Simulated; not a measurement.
# Sc2B2Sb: one candidate of a structure search, part 2 of 2

The task: take a trial cell of Sc2B2Sb to zero force and stress.

DFT PBE, scalar-relativistic, plane waves, PAW.

## 4. Spin check on a coarse mesh

input.yaml reads:

```yaml
crystal:
  lattice:
    - [5.0839689556, 0.0, 0.0]
    - [-2.5419844778, 4.4028462676, 0.0]
    - [0.0, 0.0, 4.6812697621]
  atoms:
    - { symbol: Sc, position: [0.3333333333, 0.6666666667, 0.0], spin: 1.0 }
    - { symbol: Sc, position: [0.6666666667, 0.3333333333, 0.0], spin: 1.0 }
    - { symbol: B, position: [0.3333333333, 0.6666666667, 0.5] }
    - { symbol: B, position: [0.6666666667, 0.3333333333, 0.5] }
    - { symbol: Sb, position: [0.0, 0.0, 0.0] }
basis:
  ecutwfc: 420
kpoints:
  mp_grid: { grid: [6, 6, 4] }
hamiltonian:
  xc: pbe
scf:
  occupations: { method: gaussian, width: 0.1 }
  lower_state_search: "off"
output:
  forces: true
  stress: true
  eigenvalues: true
  populations: true
magnetization:
  spin_polarized: true
```

Started as:

```
dft run input.yaml --threads 1 --pin off --max-ram 2560MiB --backend cpu --events-out ev --progress --plain --runs-dir out
```

Log, shortened:

```text
[...]
SCF converged after 18 iterations
Magnetization: 0.2519 μB (21.6259 up, 21.3741 down)
Absolute magnetization: 0.2798 μB (∫|ρ↑−ρ↓|, with the PAW one-centre terms)
Spin contamination: 0.0048 ħ² per cell (⟨S²⟩ above its minimum at these occupations)
Per-site moments (μB) at R_I (Å): [(0.05833188067386007, 0.9655118884331251), (0.05833188067386021, 0.9655118884331251), (0.007422336867604094, 0.9655118884331251), (0.007422336867604144, 0.9655118884331251), (-0.005960509147911844, 1.2107827235901432)]
Free energy (F): -11062.858477 eV
[...]
E sigma→0 (E₀):  -11062.846966 eV
Entropy (-TS):   -0.023020 eV (-4.604 meV/atom)
Fermi energy:    7.869185 eV
[...]
--- Forces (eV/Å), atoms counted from 1 ---
  atom   1  Sc     0.00000000     0.00000000     0.00000000
  atom   2  Sc     0.00000000    -0.00000000    -0.00000000
  atom   3  B      0.00000000     0.00000000     0.00000000
  atom   4  B     -0.00000000    -0.00000000    -0.00000000
  atom   5  Sb     0.00000000    -0.00000000     0.00000000
[...]
--- Stress (GPa, compression-positive) ---
       -0.005497       0.000000      -0.000000
        0.000000      -0.005497      -0.000000
       -0.000000      -0.000000       0.032904
  P = ⅓ Tr σ = 0.0073 GPa (0.073 kbar)
--- Band table (eV; the first three rows and the last of 42) ---
[...]
--- Löwdin populations: 5 sites ---
  site symbol       q [e]    m [muB]
     0     Sc     10.4858     0.1174
     1     Sc     10.4858     0.1174
     2      B      3.4513     0.0147
     3      B      3.4513     0.0147
     4     Sb     15.0026    -0.0194
  spilling = 0.002865 (of n_electrons = 43.000000)
```

Run time: 17 s. Hardware: 1 thread of Arm Neoverse V2, shared host; peak memory 0.42 GiB.

By site:

```
atom  moment in the atom's sphere (μB)  Löwdin electrons
 Sc1                              0.06             10.49
 Sc2                              0.06             10.49
  B3                              0.01              3.45
  B4                              0.01              3.45
 Sb5                             -0.01             15.00
```

The same cell is solved with trial moments on Sc. The largest site moment that stays is 0.06 μB and the cell's total 0.25 μB. The workflow keeps spin only above 0.25 μB on a site, so the next run goes without spin.

## 5. Full relaxation

The end of the coarse run is made exact in the group found at a tolerance of 0.06 Å and reduced to its primitive cell.

input.yaml reads:

```yaml
crystal:
  lattice:
    - [5.0839689556, 0.0, 0.0]
    - [-2.5419844778, 4.4028462676, 0.0]
    - [0.0, 0.0, 4.6812697621]
  atoms:
    - { symbol: Sc, position: [0.3333333333, 0.6666666667, 0.0] }
    - { symbol: Sc, position: [0.6666666667, 0.3333333333, 0.0] }
    - { symbol: B, position: [0.3333333333, 0.6666666667, 0.5] }
    - { symbol: B, position: [0.6666666667, 0.3333333333, 0.5] }
    - { symbol: Sb, position: [0.0, 0.0, 0.0] }
basis:
  ecutwfc: 420
kpoints:
  mp_grid: { grid: [12, 12, 8] }
hamiltonian:
  xc: pbe
scf:
  occupations: { method: gaussian, width: 0.1 }
output:
  forces: true
  stress: true
  eigenvalues: true
relax:
  adjacent_minimum: "off"
  f_tol: 0.01
  max_steps: 80
  cell: { stress_tol: 0.05 }
```

Started as:

```
dft run input.yaml --threads 1 --pin off --max-ram 2560MiB --backend cpu --events-out ev --progress --plain --runs-dir out
```

Log:

```text
Warning: RAYON_NUM_THREADS=1 ignored (pool sized by the plan → 1); use --threads N
Engine: dft, aarch64-unknown-linux-gnu
Pseudopotentials: kind: paw
Pseudopotential: Sc, paw, valence charge 11, recommended cutoff 420 eV (normal), Sc.paw
Pseudopotential: B, paw, valence charge 3, recommended cutoff 420 eV (normal), B.paw
Pseudopotential: Sb, paw, valence charge 15, recommended cutoff 420 eV (normal), Sb.paw
Functional definition: PBE
  parameter kappa = 0.804
  parameter beta = 0.06672455060314922
  exchange = pbe_x(kappa = kappa, mu = beta*pi^2/3)
  correlation = pbe_c(beta = beta)
Crystal: 5 atoms, lattice volume = 104.785 Å³
Basis set: ecut = 420 eV, 2085 PW (Γ), exchange–correlation on 72×72×64 points (8 copies of the dense FFT grid, shifted against one another)
Bands: 27, of which v1, the nominal top of the filled ones, is band 22 counted from 1 (21 counted from 0)
Symmetry: 24 space group operations
Space group: P6/mmm (ITA 191), of the structure as read, at distance tolerance 4.7e-5 Å
k-points: 95 of 1152
Non-local potential: Sc, projectors of the file, l = 0: 3, l = 1: 2, l = 2: 3, l = 3: 1
Non-local potential: B, projectors of the file, l = 0: 2, l = 1: 2, l = 2: 1
Non-local potential: Sb, projectors of the file, l = 0: 2, l = 1: 2, l = 2: 2, l = 3: 2
PAW form: soft (Blöchl's): semilocal exchange-correlation on the pseudo side does not see the compensation charge
PAW one-centre angular grid: Sc, 590 points (default); XC on 64 Gauss nodes
PAW one-centre angular grid: B, 110 points (default); XC on 64 Gauss nodes
PAW one-centre angular grid: Sb, 590 points (default); XC on 64 Gauss nodes
Initial density: superposition of atomic densities (neutral atoms: chi_scale 0, normalization atom), corrected by the library's trained network
Initial wavefunctions: pseudopotential atomic-orbital guess
Functional: x = pbe(κ = 0.804, μ = 0.2195149727645171), c = pbe(β = 0.06672455060314922)
SCF iter   1: F=—  HF=-11062.862407 eV  |F-HF|=—  |Δ(HF+E_count)|=         —  Δρ=7.47e-3  dr2=1.36e-1  ethr=1.77e-3  ⟨swp⟩=5.6  Hψ=10979  notcnv=0
preconditioner: auto → Kerker (q_TF=auto, 2.352 Å⁻¹)  [metal: Δε(μ)=0.015 eV  Ē_g=4.757 eV  σ=0.100 eV  W_gap=0.09  n_scr=20 (ndim 8)  ℏωp=15.0 eV  f_vac=0.008  D(μ)=3.03/eV (n_scr^D=20)]
SCF iter   2: F=—  HF=-11062.846745 eV  |F-HF|=—  |Δ(HF+E_count)|=   1.57e-2  Δρ=3.52e-3  dr2=2.96e-2  ethr=3.16e-4  ⟨swp⟩=2.0  Hψ=3608  notcnv=0  defer=19
SCF iter   3: F=—  HF=-11062.843196 eV  |F-HF|=—  |Δ(HF+E_count)|=   3.55e-3  Δρ=7.82e-4  dr2=1.04e-3  ethr=6.89e-5  ⟨swp⟩=2.0  Hψ=3124  notcnv=0  defer=20
SCF iter   4: F=—  HF=-11062.843184 eV  |F-HF|=—  |Δ(HF+E_count)|=   1.19e-5  Δρ=2.58e-4  dr2=1.46e-4  ethr=2.41e-6  ⟨swp⟩=2.3  Hψ=3770  notcnv=0  defer=20
SCF iter   5: F=—  HF=-11062.843174 eV  |F-HF|=—  |Δ(HF+E_count)|=   1.05e-5  Δρ=1.05e-4  dr2=2.71e-5  ethr=3.40e-7  ⟨swp⟩=2.0  Hψ=4231  notcnv=0  defer=21
SCF iter   6: F=—  HF=-11062.843208 eV  |F-HF|=—  |Δ(HF+E_count)|=   3.46e-5  Δρ=3.93e-5  dr2=3.76e-6  ethr=6.30e-8  ⟨swp⟩=2.0  Hψ=3268  notcnv=0  defer=32
SCF iter   7: F=—  HF=-11062.843210 eV  |F-HF|=—  |Δ(HF+E_count)|=   2.10e-6  Δρ=1.18e-5  dr2=2.54e-7  ethr=8.75e-9  ⟨swp⟩=2.0  Hψ=3276  notcnv=0  defer=32
SCF iter   8: F=-11062.843211 eV  HF=-11062.843211 eV  |F-HF|=5.34e-9  |Δ(HF+E_count)|=   1.43e-7  Δρ=3.50e-6  dr2=1.43e-8  ethr=2.33e-10  ⟨swp⟩=6.9  Hψ=9133  notcnv=0
SCF 1 converged in 8 iterations: F = -11062.843211 eV  dr2 = 1.43e-8
relax step   1: F+E_penalty+E_count = -11062.84321059 eV  Δ(F+E_penalty+E_count) = +0.000e0 eV  max|allowed force component| = 2.776e-16 eV/Å  Δτ_max = 0.0000 Å  P = +0.133 GPa  Ω = 104.785 Å³  (8 SCF iters, dr2 threshold 1.00e-7 eV, accepted)
Crystal: 5 atoms, lattice volume = 105.301 Å³
Initial density: handed on by an earlier stage of this run
Initial wavefunctions: those handed on with the density
iter 1 solved again at ethr=4.42e-6 eV; its pass at ethr=3.10e-3 eV (dr2=1.90e-3 eV) is discarded
SCF iter   1: F=—  HF=-11062.843541 eV  |F-HF|=—  |Δ(HF+E_count)|=         —  Δρ=7.99e-4  dr2=2.08e-3  ethr=4.42e-6  ⟨swp⟩=2.3  Hψ=13888  notcnv=0
preconditioner: auto → Kerker (q_TF=auto, 2.350 Å⁻¹)  [metal: Δε(μ)=0.012 eV  Ē_g=4.708 eV  σ=0.100 eV  W_gap=0.07  n_scr=20 (ndim 8)  ℏωp=14.9 eV  f_vac=0.002  D(μ)=3.37/eV (n_scr^D=20)]
SCF iter   2: F=—  HF=-11062.843282 eV  |F-HF|=—  |Δ(HF+E_count)|=   2.59e-4  Δρ=3.26e-4  dr2=4.04e-4  ethr=4.42e-6  ⟨swp⟩=1.9  Hψ=2744  notcnv=0
SCF iter   3: F=—  HF=-11062.843211 eV  |F-HF|=—  |Δ(HF+E_count)|=   7.18e-5  Δρ=8.22e-5  dr2=2.19e-5  ethr=9.40e-7  ⟨swp⟩=2.0  Hψ=2900  notcnv=0
SCF iter   4: F=—  HF=-11062.843231 eV  |F-HF|=—  |Δ(HF+E_count)|=   2.04e-5  Δρ=3.63e-5  dr2=2.97e-6  ethr=5.10e-8  ⟨swp⟩=2.0  Hψ=3260  notcnv=0
SCF iter   5: F=—  HF=-11062.843232 eV  |F-HF|=—  |Δ(HF+E_count)|=   5.34e-7  Δρ=1.27e-5  dr2=3.29e-7  ethr=6.91e-9  ⟨swp⟩=2.0  Hψ=4396  notcnv=0
SCF iter   6: F=-11062.843232 eV  HF=-11062.843232 eV  |F-HF|=1.61e-8  |Δ(HF+E_count)|=   1.76e-7  Δρ=5.11e-6  dr2=3.71e-8  ethr=3.85e-10  ⟨swp⟩=4.8  Hψ=8557  notcnv=0
SCF 2 converged in 6 iterations: F = -11062.843232 eV  dr2 = 3.71e-8
relax step   2: F+E_penalty+E_count = -11062.84323184 eV  Δ(F+E_penalty+E_count) = -2.124e-5 eV  max|allowed force component| = 2.230e-16 eV/Å  Δτ_max = 0.0000 Å  P = -0.121 GPa  Ω = 105.301 Å³  energy of the carried Pulay correction = -1.533e-4 eV  (6 SCF iters, dr2 threshold 1.65e-7 eV, accepted)
Crystal: 5 atoms, lattice volume = 105.064 Å³
iter 1 solved again at ethr=6.57e-7 eV; its pass at ethr=3.10e-3 eV (dr2=2.83e-4 eV) is discarded
SCF iter   1: F=—  HF=-11062.843460 eV  |F-HF|=—  |Δ(HF+E_count)|=         —  Δρ=3.09e-4  dr2=3.13e-4  ethr=6.57e-7  ⟨swp⟩=2.3  Hψ=13691  notcnv=0
preconditioner: auto → Kerker (q_TF=auto, 2.351 Å⁻¹)  [metal: Δε(μ)=0.012 eV  Ē_g=4.706 eV  σ=0.100 eV  W_gap=0.07  n_scr=20 (ndim 8)  ℏωp=14.9 eV  f_vac=0.002  D(μ)=3.50/eV (n_scr^D=20)]
SCF iter   2: F=—  HF=-11062.843426 eV  |F-HF|=—  |Δ(HF+E_count)|=   3.43e-5  Δρ=1.30e-4  dr2=6.43e-5  ethr=6.57e-7  ⟨swp⟩=1.8  Hψ=2706  notcnv=0
SCF iter   3: F=—  HF=-11062.843431 eV  |F-HF|=—  |Δ(HF+E_count)|=   5.03e-6  Δρ=3.27e-5  dr2=3.65e-6  ethr=1.50e-7  ⟨swp⟩=2.0  Hψ=2953  notcnv=0
SCF iter   4: F=—  HF=-11062.843430 eV  |F-HF|=—  |Δ(HF+E_count)|=   4.38e-7  Δρ=1.47e-5  dr2=4.77e-7  ethr=8.48e-9  ⟨swp⟩=2.0  Hψ=3263  notcnv=0
iter 5 did not close the SCF: its close was put off for the readings that it lacked (scf_convergence_deferred on its scf_iter line)
SCF iter   5: F=-11062.843430 eV  HF=-11062.843430 eV  |F-HF|=1.01e-8  |Δ(HF+E_count)|=   1.12e-7  Δρ=4.87e-6  dr2=4.62e-8  ethr=1.11e-9  ⟨swp⟩=2.1  Hψ=3576  notcnv=0
SCF iter   6: F=-11062.843430 eV  HF=-11062.843430 eV  |F-HF|=2.69e-9  |Δ(HF+E_count)|=   2.38e-8  Δρ=1.92e-6  dr2=5.08e-9  ethr=1.07e-10  ⟨swp⟩=2.2  Hψ=8197  notcnv=0
SCF 3 converged in 6 iterations: F = -11062.843430 eV  dr2 = 5.08e-9
relax step   3: F+E_penalty+E_count = -11062.84343050 eV  Δ(F+E_penalty+E_count) = -1.987e-4 eV  max|allowed force component| = 8.882e-17 eV/Å  Δτ_max = 0.0000 Å  P = +0.000 GPa  Ω = 105.064 Å³  energy of the carried Pulay correction = -8.203e-5 eV  (6 SCF iters, dr2 threshold 7.50e-8 eV, accepted)
Initial wavefunctions: pseudopotential atomic-orbital guess (no wavefunctions were taken with the density)
iter 1 solved again at ethr=2.55e-7 eV; its pass at ethr=3.10e-3 eV (dr2=1.10e-4 eV) is discarded
SCF iter   1: F=—  HF=-11062.843492 eV  |F-HF|=—  |Δ(HF+E_count)|=         —  Δρ=4.59e-6  dr2=6.01e-9  ethr=2.55e-7  ⟨swp⟩=3.2  Hψ=17167  notcnv=0
eigensolver tolerance schedule: the retry pair's looser diagonalisation over-reported the residual by 18223.97 of it (diagonalisation noise at an unbounded share of the residual, at the tolerance the schedule requests for it); recorded, not acted on — ethr = c·dr2/N_el stays at c = 1.0e-1
preconditioner: auto → Kerker (q_TF=auto, 2.351 Å⁻¹)  [metal: Δε(μ)=0.012 eV  Ē_g=4.708 eV  σ=0.100 eV  W_gap=0.07  n_scr=20 (ndim 8)  ℏωp=14.9 eV  f_vac=0.002  D(μ)=3.47/eV (n_scr^D=20)]
SCF iter   2: F=—  HF=-11062.843514 eV  |F-HF|=—  |Δ(HF+E_count)|=   2.24e-5  Δρ=2.53e-6  dr2=3.04e-9  ethr=1.40e-11  ⟨swp⟩=3.6  Hψ=6449  notcnv=0
SCF iter   3: F=—  HF=-11062.843514 eV  |F-HF|=—  |Δ(HF+E_count)|=   1.50e-8  Δρ=6.75e-7  dr2=7.10e-10  ethr=7.06e-12  ⟨swp⟩=2.0  Hψ=3410  notcnv=0
SCF iter   4: F=—  HF=-11062.843514 eV  |F-HF|=—  |Δ(HF+E_count)|=  7.79e-10  Δρ=3.04e-7  dr2=1.45e-10  ethr=1.65e-12  ⟨swp⟩=2.0  Hψ=3357  notcnv=0
iter 5 did not close the SCF: its close was put off for the readings that it lacked (scf_convergence_deferred on its scf_iter line)
SCF iter   5: F=-11062.843514 eV  HF=-11062.843514 eV  |F-HF|=7.28e-12  |Δ(HF+E_count)|=  1.64e-10  Δρ=1.13e-7  dr2=2.98e-11  ethr=1.00e-12  ⟨swp⟩=2.0  Hψ=3058  notcnv=0
SCF iter   6: F=-11062.843514 eV  HF=-11062.843514 eV  |F-HF|=0.00e0  |Δ(HF+E_count)|=  1.82e-11  Δρ=3.59e-8  dr2=2.19e-12  ethr=1.00e-12  ⟨swp⟩=3.1  Hψ=8125  notcnv=0
SCF 4 converged in 6 iterations: F = -11062.843514 eV  dr2 = 2.19e-12
relax step   4: F+E_penalty+E_count = -11062.84351445 eV  Δ(F+E_penalty+E_count) = -8.395e-5 eV  max|allowed force component| = 7.494e-17 eV/Å  Δτ_max = 0.0000 Å  P = +0.000 GPa  Ω = 105.064 Å³  stress off target by 2.80e-3 GPa  SCF on the basis re-selected at this cell (its energy is not comparable with the rows above)  (6 SCF iters)
basis re-selected at this cell: Δ(F+E_penalty+E_count) = -8.395e-5 eV, ΔP = +0.000 GPa vs the last step (what re-selecting the basis moved, of the pressure what is left beyond the Pulay correction that the steps carried, after the strain that the cell walked since its last selection, with what the two solves' SCF thresholds leave and, on support functions, any second-order correction that the steps lacked; it is no measure of the basis error at this ecutwfc). This SCF's stress stands 2.80e-3 GPa from its target on what of the cell is left free (relax.cell.stress_tol is 5.00e-2 GPa) and its largest allowed force component is 7.49e-17 eV/Å (relax.f_tol is 1.00e-2 eV/Å): within both
SCF converged after 6 iterations
Free energy (F): -11062.843514 eV
Harris-Foulkes:  -11062.843514 eV  (|F-HF|=0.00e0)
Internal energy: -11062.826168 eV  (E = F + TS)
E sigma→0 (E₀):  -11062.834841 eV
Entropy (-TS):   -0.017346 eV (-3.469 meV/atom)
Fermi energy:    7.772078 eV
--- Per-component energies (eV) ---
  E_band       = -544.245802
  E_kinetic    = 808.005263
  E_local      = -3931.410382  (includes V_loc(G=0)·N_el)
  E_nonlocal   = 560.457126
  E_hartree    = 1588.677750
  E_xc         = -405.264004
  E_vxc        = -422.909161  (∫ρ·V_xc dr)
  E_paw        = -6645.540183  (= ΣΔE_a)
  E_vpaw       = -735.744097  (= ΣTr[D̂ρ^β])
  E_aug_tail   = 0.000016  (compensation charges beyond the density's cutoff)
  E_ewald      = -3037.751755
  E_smearing   = -0.017346  (= −TS)
  E_closure    = 0.000000  (closes the sum)
  Σ components = -11062.843514   (vs F -11062.843514, Δ=0.00e0)
--- Forces (eV/Å), atoms counted from 1 ---
  atom   1  Sc     0.00000000    -0.00000000     0.00000000
  atom   2  Sc    -0.00000000     0.00000000    -0.00000000
  atom   3  B     -0.00000000    -0.00000000    -0.00000000
  atom   4  B      0.00000000     0.00000000     0.00000000
  atom   5  Sb     0.00000000    -0.00000000     0.00000000
  max |Σ_I F_I| component: 1.39e-17 eV/Å
--- Stress (GPa, compression-positive) ---
       -0.000653      -0.000000       0.000000
       -0.000000      -0.000653      -0.000000
        0.000000      -0.000000       0.002804
  P = ⅓ Tr σ = 0.0005 GPa (0.005 kbar)
--- Band table (eV; the first three rows and the last of 95) ---
  k-point 0: bands = ["-41.4792", "-41.3738", "-21.0603", "-21.0041", "-21.0041", "-21.0039", "-21.0039", "-20.3365", "-20.3365", "-20.0560", "-20.0560", "-19.9625", "-19.8632", "-2.1138", "1.5053", "3.9792", "4.9072", "4.9072", "6.1211", "7.1303", "7.1303", "8.8805", "8.8805", "9.3119", "9.6367", "9.6367", "9.9713"]
  k-point 1: bands = ["-41.4792", "-41.3738", "-21.0601", "-21.0040", "-21.0040", "-21.0039", "-21.0039", "-20.3364", "-20.3364", "-20.0559", "-20.0559", "-19.9631", "-19.8633", "-2.0639", "1.4851", "4.0881", "4.9377", "4.9377", "6.0147", "7.0013", "7.0013", "8.8807", "8.8807", "9.2578", "9.4610", "9.6523", "9.8359"]
  k-point 2: bands = ["-41.4792", "-41.3738", "-21.0597", "-21.0040", "-21.0040", "-21.0040", "-21.0040", "-20.3362", "-20.3362", "-20.0558", "-20.0558", "-19.9645", "-19.8638", "-1.9353", "1.4177", "4.3985", "5.0158", "5.0158", "5.8351", "6.7486", "6.7486", "8.4747", "8.6843", "8.8834", "8.8834", "9.2213", "9.2213"]
  k-point 94: bands = ["-41.4267", "-41.4267", "-21.0916", "-21.0056", "-21.0056", "-20.9411", "-20.9411", "-20.4417", "-20.2253", "-20.2253", "-19.9990", "-19.9137", "-19.9137", "-1.2254", "2.7123", "2.7123", "4.4184", "4.4904", "4.4904", "6.8027", "6.8027", "8.2276", "8.3023", "8.3023", "8.4345", "8.4345", "8.9741"]
--- Relaxed structure (3 steps of the walk, 3 accepted, 1 SCFs on fresh bases) ---
  F+E_penalty+E_count = -11062.84351445 eV   max|allowed force component| = 7.494e-17 eV/Å   (the final SCF, on the basis selected at the relaxed cell)
  cell:  # Å, volume = 105.0641 Å³
    - [5.092412675172617, 0.0, 2.7691644792963905e-34]
    - [-2.5462063375863084, 4.410158743253359, 8.143375995738105e-20]
    - [3.8247300651592668e-34, 8.658339967667213e-20, 4.678174109851521]
  atoms:
    - { symbol: Sc, position: [0.33333333333333326, 0.6666666666666665, 1.0532429383367696e-34] }
    - { symbol: Sc, position: [0.6666666666666666, 0.33333333333333326, -1.0607661021820322e-34] }
    - { symbol: B, position: [0.33333333333333326, 0.6666666666666665, 0.5] }
    - { symbol: B, position: [0.6666666666666666, 0.33333333333333326, 0.5] }
    - { symbol: Sb, position: [2.913478137732046e-34, 1.7861659166825898e-34, 0.0] }
```

Run time: 66 s. Hardware: 1 thread of Arm Neoverse V2, shared host; peak memory 0.52 GiB.

Relaxation path:

| step | energy from step 1 (eV/cell) | largest force component (eV/Å) | pressure (GPa) | volume (Å³) |
| --- | --- | --- | --- | --- |
| 1 | 0.0000 | 0.0000 | 0.13 | 104.79 |
| 2 | 0.0000 | 0.0000 | -0.12 | 105.30 |
| 3 | -0.0002 | 0.0000 | 0.00 | 105.06 |
| 4 | -0.0003 | 0.0000 | 0.00 | 105.06 |

Step 1 is the start. Step 4 repeats the geometry before it on a plane-wave basis chosen anew for that cell, so its energy need not be comparable with the rows above.

|  | before | after | change |
| --- | --- | --- | --- |
| a (Å) | 5.084 | 5.092 | +0.2 % |
| b (Å) | 5.084 | 5.092 | +0.2 % |
| c (Å) | 4.681 | 4.678 | -0.1 % |
| volume (Å³/atom) | 20.96 | 21.01 | +0.3 % |
| shortest distance (Å) | 2.341 | 2.339 | -0.1 % |
| space group (0.01 Å) | P6/mmm | P6/mmm | same |

The run keeps the 24 symmetry operations of the start, so it could not have lowered the symmetry.

## 6. Results

The summary covers parts 1 to 2. Changes of volume or cell count from the first structure of part 1.

```
                              quantity                                                                       value
symmetry at the end (tolerance 0.05 Å)                                                space group P6/mmm (No. 191)
                     conventional cell  a = 5.092 Å, b = 5.092 Å, c = 4.678 Å, α = 90.00°, β = 90.00°, γ = 120.00°
                                volume                                                               21.01 Å³/atom
              energy over the elements                                                               +1.02 eV/atom
                       gap on the mesh                                                                none (metal)
```

**Reading.** The space group P6/mmm (No. 191) is kept, and the volume per atom grows by 15.1 % from the first guess. The formation energy is positive, so the separate elements lie lower. No finished test with a distortion of lower symmetry is shown, so the end may be a saddle point. The runs treat Sb without spin-orbit coupling. Other magnetic orders were not searched.
